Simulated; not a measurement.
# Be3C: one candidate of a structure search

The task: take a trial cell of Be3C to zero force and stress.

Computed with an electronic-structure code (DFT PBE, scalar-relativistic, plane waves, PAW, unless a step's input says otherwise).

### Step 1. Starting point

It takes space group Fmmm (No. 69, orthorhombic). The conventional cell has a = 3.918 Å, b = 4.708 Å, c = 7.606 Å, α = 90.00°, β = 90.00°, γ = 90.00°. Be (site symmetry mm2) is surrounded by 1 C at 1.41 Å. Be (site symmetry mmm) is surrounded by 4 C at 1.96 to 2.35 Å. C (site symmetry mmm) has 6 Be at 1.41 to 2.35 Å in its first shell of neighbours.

Structure file:

```
Be C
1.0
     0.00000    2.35401    3.80312
     1.95883    0.00000    3.80312
     1.95883    2.35401    0.00000
Be C
3 1
Direct
  0.18553 0.18553 0.81447
  0.81447 0.81447 0.18553
  0.50000 0.50000 0.50000
  0.00000 0.00000 0.00000
```

The cell is invented: random cell by space group and Wyckoff sites (Fmmm, No. 69). Lengths come from tabulated atomic sizes and are only a guess.

### Step 2. A first look at the guess

input.yaml reads:

```yaml
crystal:
  lattice:
    - [0.0, 2.354012, 3.80311502]
    - [1.9588251, 0.0, 3.80311502]
    - [1.9588251, 2.354012, 0.0]
  atoms:
    - { symbol: Be, position: [0.18552886, 0.18552886, 0.81447114] }
    - { symbol: Be, position: [0.81447114, 0.81447114, 0.18552886] }
    - { symbol: Be, position: [0.5, 0.5, 0.5] }
    - { symbol: C, position: [0.0, 0.0, 0.0] }
basis:
  ecutwfc: 420
kpoints:
  mp_grid: { grid: [6, 6, 6] }
hamiltonian:
  xc: pbe
scf:
  occupations: { method: gaussian, width: 0.1 }
  lower_state_search: "off"
output:
  forces: true
  stress: true
  eigenvalues: true
```

Run with:

```bash
dft run input.yaml --threads 1 --pin off --max-ram 2560MiB --backend cpu --events-out ev --progress --plain --runs-dir out
```

The program printed, cut to the lines that bear on the results:

```text
Warning: RAYON_NUM_THREADS=1 ignored (pool sized by the plan → 1); use --threads N
[...]
Pseudopotentials: kind: paw
Pseudopotential: Be, paw, valence charge 2, recommended cutoff 420 eV (normal), Be.paw
Pseudopotential: C, paw, valence charge 4, recommended cutoff 420 eV (normal), C.paw
Functional definition: PBE
[...]
Crystal: 4 atoms, lattice volume = 35.073 Å³
Basis set: ecut = 420 eV, 685 PW (Γ), exchange–correlation on 60×60×48 points (8 copies of the dense FFT grid, shifted against one another)
Bands: 9, of which v1, the nominal top of the filled ones, is band 5 counted from 1 (4 counted from 0)
Symmetry: 8 space group operations
Space group: Fmmm (ITA 69), of the structure as read, at distance tolerance 3.3e-5 Å
[...]
SCF converged after 6 iterations
Free energy (F): -524.946896 eV
[...]
E sigma→0 (E₀):  -524.942824 eV
Entropy (-TS):   -0.008145 eV (-2.036 meV/atom)
Fermi energy:    6.366610 eV
[...]
--- Forces (eV/Å), atoms counted from 1 ---
  atom   1  Be     0.00000000     0.00000000     5.76705765
  atom   2  Be     0.00000000    -0.00000000    -5.76705765
  atom   3  Be     0.00000000     0.00000000     0.00000000
  atom   4  C      0.00000000     0.00000000    -0.00000000
[...]
--- Stress (GPa, compression-positive) ---
      -10.153753      -0.000000       0.000000
       -0.000000      -7.807664       0.000000
        0.000000       0.000000      89.230546
  P = ⅓ Tr σ = 23.7564 GPa (237.564 kbar)
--- Band table (eV; the first three rows and the last of 46) ---
  k-point 0: bands = ["-6.2487", "1.4171", "2.3961", "4.4101", "6.7610", "9.5265", "11.1937", "11.8957", "13.0920"]
[...]
```

Run time: 0.44 s. Hardware: 1 thread of AMD EPYC 9R45 (Zen 5), shared host; peak memory 0.34 GiB.

Read-out: pressure 23.8 GPa, largest force 5.77 eV/Å, gap on this mesh none (metal). A cheap, loose relaxation comes first.

### Step 3. Spin check on a coarse mesh

Changes to input.yaml since step 2:

```diff
@@ -9,3 +9,3 @@
     - { symbol: Be, position: [0.5, 0.5, 0.5] }
-    - { symbol: C, position: [0.0, 0.0, 0.0] }
+    - { symbol: C, position: [0.0, 0.0, 0.0], spin: 1.0 }
 basis:
@@ -23 +23,4 @@
   eigenvalues: true
+  populations: true
+magnetization:
+  spin_polarized: true
```

Run with:

```bash
dft run input.yaml --threads 1 --pin off --max-ram 2560MiB --backend cpu --events-out ev --progress --plain --runs-dir out
```

The program printed:

```text
[... 55 lines left out ...]
SCF 1 converged in 21 iterations: F = -524.946898 eV  dr2 = 2.40e-12
SCF converged after 21 iterations
Magnetization: 0.0322 μB (5.0161 up, 4.9839 down)
Absolute magnetization: 0.0335 μB (∫|ρ↑−ρ↓|, with the PAW one-centre terms)
Spin contamination: 0.0002 ħ² per cell (⟨S²⟩ above its minimum at these occupations)
Per-site moments (μB) at R_I (Å): [(0.00043842093417888656, 0.5821097651403186), (0.0004384209341788879, 0.5821097651403186), (0.00019067490558766846, 0.80801535375), (0.010533351666509797, 0.5821097651403186)]
Free energy (F): -524.946898 eV
Harris-Foulkes:  -524.946898 eV  (|F-HF|=7.96e-13)
Internal energy: -524.938905 eV  (E = F + TS)
E sigma→0 (E₀):  -524.942902 eV
Entropy (-TS):   -0.007993 eV (-1.998 meV/atom)
Fermi energy:    6.367350 eV
--- Per-component energies (eV) ---
  E_band       = 14.202932
  E_kinetic    = 154.955772
  E_local      = -148.676519  (includes V_loc(G=0)·N_el)
  E_nonlocal   = 44.581040
  E_hartree    = 48.141260
  E_xc         = -107.101272
  E_vxc        = -121.395208  (∫ρ·V_xc dr)
  E_paw        = -278.537585  (= ΣΔE_a)
  E_vpaw       = -11.544695  (= ΣTr[D̂ρ^β])
  E_aug_tail   = 0.000007  (compensation charges beyond the density's cutoff)
  E_ewald      = -238.301609
  E_smearing   = -0.007993  (= −TS)
  E_closure    = 0.000000  (closes the sum)
  Σ components = -524.946898   (vs F -524.946898, Δ=0.00e0)
--- Forces (eV/Å), atoms counted from 1 ---
  atom   1  Be     0.00000000     0.00000000     5.76757681
  atom   2  Be     0.00000000    -0.00000000    -5.76757681
  atom   3  Be     0.00000000     0.00000000     0.00000000
  atom   4  C      0.00000000     0.00000000    -0.00000000
  max |Σ_I F_I| component: 1.78e-15 eV/Å
--- Stress (GPa, compression-positive) ---
      -10.190442      -0.000000       0.000000
       -0.000000      -7.762477       0.000000
        0.000000       0.000000      89.226655
  P = ⅓ Tr σ = 23.7579 GPa (237.579 kbar)
--- Band table (eV; the first three rows and the last of 92) ---
  k-point 0 ↑: bands = ["-6.2611", "1.4118", "2.3915", "4.4004", "6.7308", "9.5245", "11.1925", "11.8924", "13.0895", "15.1918"]
  k-point 1 ↑: bands = ["-5.9596", "1.1154", "2.3805", "4.6664", "6.2818", "7.7582", "11.3859", "12.3717", "13.6300", "14.0716"]
  k-point 2 ↑: bands = ["-5.1819", "0.3310", "2.0887", "4.2444", "6.2089", "6.9179", "11.2808", "12.8543", "13.4069", "14.9476"]
  k-point 45 ↓: bands = ["-5.7973", "-1.3692", "3.6432", "5.8433", "6.1368", "9.8633", "13.1514", "13.9391", "14.5605", "16.5856"]
--- Löwdin populations: 4 sites ---
  site symbol       q [e]    m [muB]
     0     Be      0.9973     0.0002
     1     Be      0.9973     0.0002
     2     Be      0.6192    -0.0006
     3      C      6.2630     0.0321
  spilling = 0.112323 (of n_electrons = 10.000000)
```

Run time: 2 s. Hardware: 1 thread of AMD EPYC 9R45 (Zen 5), shared host; peak memory 0.36 GiB.

By site:

```csv
atom,Löwdin electrons
Be1,1.00
Be2,1.00
Be3,0.62
C4,6.26
```

The Löwdin counts miss 1.12 of the 10 electrons, which the atomic orbitals do not span, so they are no charges.

The same cell is solved with trial moments on C. The largest site moment that stays is 0.01 μB and the cell's total 0.03 μB. The workflow keeps spin only above 0.25 μB on a site, so the next run goes without spin.

(Part 1 of 3 ends here.)
